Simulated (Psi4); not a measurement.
**C2H5I (iodoethane): PBE/def2-TZVP (core potential, sweep point 3)**

Aim: the vertical ionisation energy of C2H5I (iodoethane) at PBE/def2-TZVP (core potential, sweep point 3), from 2 runs. 

The calculation is run with Psi4 1.11.

3 further runs of the same task are left out: 2 that didn't finish, 1 set aside as unsound or not needed.

### Step 1. The structure to begin with

C2H5I: 8 atoms, total charge 0, spin state singlet. SMILES: `CCI`. The coordinates come from a PBE0-D4/def2-TZVP relaxation.

Bond lengths: C1–C2 1.507 Å, C2–I3 2.149 Å, C1–H4 1.095 Å, C1–H5 1.091 Å, C1–H6 1.091 Å, C2–H7 1.088 Å, C2–H8 1.088 Å. Some angles: C1–C2–I3 112.1°, C1–C2–H7 112.7°, C1–C2–H8 112.7°, I3–C2–H7 104.7°, I3–C2–H8 104.7°, C2–C1–H4 109.4°, C2–C1–H5 111.5°, C2–C1–H6 111.5°, H7–C2–H8 109.2°, H4–C1–H5 108.1°.

### Step 2. A single-point energy at PBE/def2-TZVP (core potential, sweep point 3)

Contents of calc.dat:

```
memory 1600 MB

molecule system {
  0 1
  C     -0.500190     0.582180    -0.299820
  C      0.252650    -0.633920     0.174030
  I      2.115470    -0.115950     1.112190
  H     -1.438760     0.268350    -0.769010
  H      0.074520     1.146430    -1.035610
  H     -0.741840     1.250300     0.527990
  H      0.528870    -1.300840    -0.639770
  H     -0.290720    -1.196550     0.930020
  symmetry c1
}

set globals {
  reference rks
  puream true
  scf_type pk
  dft_radial_points 99
  dft_spherical_points 590
}

e = energy("pbe/def2-TZVP")
```

Command:

```console
psi4 -n 1 calc.dat calc.out
```

calc.out:

```text
[...]
    !!!  WARNING: ECP capability is in beta. Please check occupations closely.  !!!
[...]
  Running in c1 symmetry.
[...]
  Nuclear repulsion =  121.359122213315416
[...]
  Multiplicity = 1
[...]
  Nalpha       = 21
  Nbeta        = 21
[...]
    Number of basis functions: 142
[...]
   @RKS iter   1:  -376.23183980261467   -1.93674e+00   8.12730e-03 DIIS/ADIIS
[...]
   @RKS iter   9:  -376.83279189891419   -2.02531e-07   9.14852e-07 DIIS
[...]
    Orbital Energies [Eh]
    ---------------------
    Doubly Occupied:
       1A     -9.932669     2A     -9.889987     3A     -6.598385
       4A     -4.666390     5A     -4.654668     6A     -4.654547
       7A     -1.803396     8A     -1.800021     9A     -1.799905
      10A     -1.790275    11A     -1.790274    12A     -0.723970
      13A     -0.628536    14A     -0.553096    15A     -0.424903
      16A     -0.396520    17A     -0.362559    18A     -0.330558
      19A     -0.299288    20A     -0.223866    21A     -0.222746
[...]
  @RKS Final Energy:  -376.83279189891419
   => Energetics <=
    Nuclear Repulsion Energy =            121.3591222133154162
    One-Electron Energy =                -864.8201095753706795
    Two-Electron Energy =                 401.4355600184180730
    DFT Exchange-Correlation Energy =     -34.8073645552770472
    Empirical Dispersion Energy =           0.0000000000000000
    VV10 Nonlocal Energy =                  0.0000000000000000
    Total Energy =                       -376.8327918989141949
[...]
 Multipole Moments:
 ------------------------------------------------------------------------------------
     Multipole            Electronic (a.u.)      Nuclear  (a.u.)        Total (a.u.)
 ------------------------------------------------------------------------------------
 L = 1.  Multiply by 2.5417464519 to convert [e a0] to [Debye]
 Dipole X            :         39.8746775          -40.5608902           -0.6862127
 Dipole Y            :         -2.0839369            1.9714610           -0.1124759
 Dipole Z            :         20.9569364          -21.3077356           -0.3507992
 Magnitude           :                                                    0.7788445
[...]
```

Run time: 35 s. Hardware: 1 thread of Intel Xeon at 2.70GHz, shared host; peak memory 1.1 GiB.

### Step 3. The doublet cation, same level

Contents of input.in:

```
memory 1.6 GB

molecule m {
  1 2
  C     -0.500190     0.582180    -0.299820
  C      0.252650    -0.633920     0.174030
  I      2.115470    -0.115950     1.112190
  H     -1.438760     0.268350    -0.769010
  H      0.074520     1.146430    -1.035610
  H     -0.741840     1.250300     0.527990
  H      0.528870    -1.300840    -0.639770
  H     -0.290720    -1.196550     0.930020
  symmetry c1
}

set globals {
  basis def2-TZVP
  reference uks
  puream true
  scf_type pk
  dft_radial_points 99
  dft_spherical_points 590
  maxiter 100
}

energy_value, wavefunction = energy('pbe', return_wfn=True)
print_variables()
```

Command:

```console
psi4 -n 1 input.in input.out
```

input.out:

```text
[...]
    !!!  WARNING: ECP capability is in beta. Please check occupations closely.  !!!
[...]
  Running in c1 symmetry.
[...]
  Nuclear repulsion =  121.359122213315416
[...]
  Multiplicity = 2
[...]
  Nalpha       = 21
  Nbeta        = 20
[...]
    Number of basis functions: 142
[...]
   @UKS iter   1:  -376.02678771299719   -1.73168e+00   7.27850e-03 DIIS/ADIIS
[...]
   @UKS iter  10:  -376.48733782846313   -6.51982e-08   8.16371e-07 DIIS
[...]
   @S^2 Observed:                7.526300274E-01
[...]
    Orbital Energies [Eh]
    ---------------------
    Alpha Occupied:
       1A    -10.155996     2A    -10.069650     3A     -6.897446
       4A     -4.966534     5A     -4.958742     6A     -4.947332
       7A     -2.105391     8A     -2.104421     9A     -2.095077
      10A     -2.088436    11A     -2.086818    12A     -0.956384
      13A     -0.875372    14A     -0.763646    15A     -0.636273
      16A     -0.602819    17A     -0.564630    18A     -0.529452
      19A     -0.515931    20A     -0.508074    21A     -0.481145
    Alpha Virtual:
      22A     -0.294020    23A     -0.152596    24A     -0.119624
      25A     -0.110302    26A     -0.097322    27A     -0.093488
[...]
  @UKS Final Energy:  -376.48733782846313
   => Energetics <=
    Nuclear Repulsion Energy =            121.3591222133154162
    One-Electron Energy =                -854.2028699856605272
    Two-Electron Energy =                 390.8840512262192419
    DFT Exchange-Correlation Energy =     -34.5276412823372851
    Empirical Dispersion Energy =           0.0000000000000000
    VV10 Nonlocal Energy =                  0.0000000000000000
    Total Energy =                       -376.4873378284631258
[...]
 Multipole Moments:
 ------------------------------------------------------------------------------------
     Multipole            Electronic (a.u.)      Nuclear  (a.u.)        Total (a.u.)
 ------------------------------------------------------------------------------------
 L = 1.  Multiply by 2.5417464519 to convert [e a0] to [Debye]
 Dipole X            :         39.5604002          -40.5608902           -1.0004900
 Dipole Y            :         -2.1621515            1.9714610           -0.1906905
 Dipole Z            :         20.7980686          -21.3077356           -0.5096670
 Magnitude           :                                                    1.1389046
[...]
```

Run time: 51 s. Hardware: 1 thread of Intel Xeon at 2.70GHz, shared host; peak memory 1.1 GiB.

### Step 4. Summary of results

Level: PBE/def2-TZVP (core potential, sweep point 3).

| quantity | value |
| --- | --- |
| singlet C2H5I: total energy | -376.83279 Eh |
| singlet C2H5I: dipole moment | 1.98 D |
| singlet C2H5I: HOMO energy | -6.06 eV |
| singlet C2H5I: LUMO energy | -1.62 eV |
| singlet C2H5I: HOMO–LUMO gap | 4.44 eV |
| doublet cation: total energy | -376.48734 Eh |
| doublet cation: HOMO energy (highest over α and β) | -12.81 eV |
| doublet cation: LUMO energy (lowest over α and β) | -12.69 eV |
| doublet cation: ⟨S²⟩ | 0.753 |
| vertical ionisation energy (to the doublet cation) | 9.400 eV |

The vertical ionisation energy comes to 9.40 eV (217 kcal/mol). −ε(HOMO) before ionisation, 6.06 eV, is 3.34 eV below this ionisation energy.
